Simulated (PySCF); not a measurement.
# One shape, several levels: AsF3 (arsenic trifluoride)

Aim: a comparison of 4 runs (BHLYP/cc-pVDZ, PBE0/cc-pVDZ, wB97M-V/cc-pVDZ, wB97X/cc-pVDZ) of AsF3 (arsenic trifluoride). 

The calculation is run with PySCF 2.14.0.

2 further runs of the same task are left out: 1 that didn't finish, 1 set aside as unsound or not needed.

**1. Starting point**

The species is AsF3 (4 atoms), meant as a singlet with charge 0. SMILES: `F[As](F)F`. One bond was lengthened or shortened from a relaxed shape.

Bond lengths: F1–As2 1.978 Å, As2–F3 1.720 Å, As2–F4 1.720 Å. Angles: F1–As2–F3 92.9°, F1–As2–F4 92.8°, F3–As2–F4 92.8°.

**2. A single-point energy at BHLYP/cc-pVDZ (run 1)**

File calc.py:

```python
from pyscf import gto, dft

system = gto.Mole()
system.atom = 'F -0.411878 0.534108 1.557296; As -0.493240 -0.488210 -0.134190; F 1.191490 -0.833320 -0.106760; F -0.275770 0.920760 -1.095730'
system.max_memory = 1860
system.verbose = 4
system.basis = 'cc-pvdz'
system.build()

myscf = dft.RKS(system, xc='bhandhlyp')
myscf.grids.level = 5
myscf.conv_tol = 1e-10
myscf.kernel()
if not myscf.converged:
    myscf = myscf.newton().run(myscf.mo_coeff, myscf.mo_occ)

e_final = myscf.e_tot
print('Final energy', e_final)
```

Started as:

```console
$ OMP_NUM_THREADS=1 python calc.py
```

Output:

```text
PySCF version 2.14.0

[... 74 lines left out ...]
converged SCF energy = -2535.29588288281
Final energy -2535.2958828828137
```

It took 47 s on 1 thread of Intel Xeon at 2.50GHz (Skylake/Cascade Lake), shared host; peak memory 0.36 GiB.

**3. A single-point energy at PBE0/cc-pVDZ (run 2)**

File input.py:

```python
from pyscf import gto, dft

mol = gto.Mole()
mol.atom = '''
F       -0.411878       0.534108       1.557296
As      -0.493240      -0.488210      -0.134190
F        1.191490      -0.833320      -0.106760
F       -0.275770       0.920760      -1.095730
'''
mol.verbose = 3
mol.spin = 0
mol.basis = 'cc-pvdz'
mol.max_memory = 1860
mol.build()

myscf = dft.RKS(mol, xc='pbe0')
myscf.grids.level = 5
myscf.conv_tol = 1e-10
myscf.kernel()
if not myscf.converged:
    myscf = myscf.newton().run(myscf.mo_coeff, myscf.mo_occ)

e_final = myscf.e_tot
print('Final energy', e_final)
```

Started as:

```console
$ OMP_NUM_THREADS=1 python input.py
```

Output:

```text
converged SCF energy = -2534.87306550865
Final energy -2534.8730655086524
```

It took 33 s on 1 thread of Intel Xeon at 2.50GHz (Skylake/Cascade Lake), shared host; peak memory 0.36 GiB.

Run 3 isn't shown in full; the table further down has it.

**4. The energy at wB97X/cc-pVDZ (run 4)**

File run.py:

```python
from pyscf import gto, dft

system = gto.Mole()
system.atom = '''
F   -0.411878   0.534108   1.557296
As  -0.493240  -0.488210  -0.134190
F    1.191490  -0.833320  -0.106760
F   -0.275770   0.920760  -1.095730
'''
system.verbose = 3
system.basis = 'cc-pvdz'
system.charge = 0
system.max_memory = 1860
system.build()

calc0 = dft.RKS(system)
calc0.xc = 'wb97x'
calc0.conv_tol = 1e-10
calc0.grids.level = 5
calc0.kernel()
if not calc0.converged:
    calc0 = calc0.newton().run(calc0.mo_coeff, calc0.mo_occ)

e_tot = calc0.e_tot
print('E = %.10f Eh' % e_tot)
```

Started as:

```console
$ OMP_NUM_THREADS=1 python run.py
```

Output:

```text
converged SCF energy = -2535.40055894912
E = -2535.4005589491 Eh
```

Run time: 79 s. Hardware: 1 thread of Intel Xeon at 2.50GHz (Skylake/Cascade Lake), shared host; peak memory 0.36 GiB.

**5. All runs side by side**

```tsv
run	level	nlc grid	energy (Eh)	dipole moment (D)	HOMO energy (eV)	LUMO energy (eV)	wall time
1	BHLYP/cc-pVDZ	–	-2535.295883	3.98	-11.40	-1.10	47 s
2	PBE0/cc-pVDZ	–	-2534.873066	3.61	-9.87	-1.98	33 s
3	wB97M-V/cc-pVDZ	1	-2535.237588	3.69	-12.10	0.23	3.4 min
4	wB97X/cc-pVDZ	–	-2535.400559	3.74	-12.18	0.30	79 s
```

**6. What came out**

```
            quantity           value
 run 4: total energy  -2535.40056 Eh
run 4: dipole moment          3.74 D
  run 4: HOMO energy       -12.18 eV
  run 4: LUMO energy         0.30 eV
run 4: HOMO–LUMO gap        12.48 eV
```

**Reading.** The dipole moment (its size) runs from 3.61 D (PBE0/cc-pVDZ) to 3.98 D (BHLYP/cc-pVDZ). The HOMO–LUMO gap runs from 7.90 eV (PBE0/cc-pVDZ) to 12.48 eV (wB97X/cc-pVDZ). Totals of different functionals can't be ranked against each other. All runs together took 6.1 min, the longest 3.4 min.
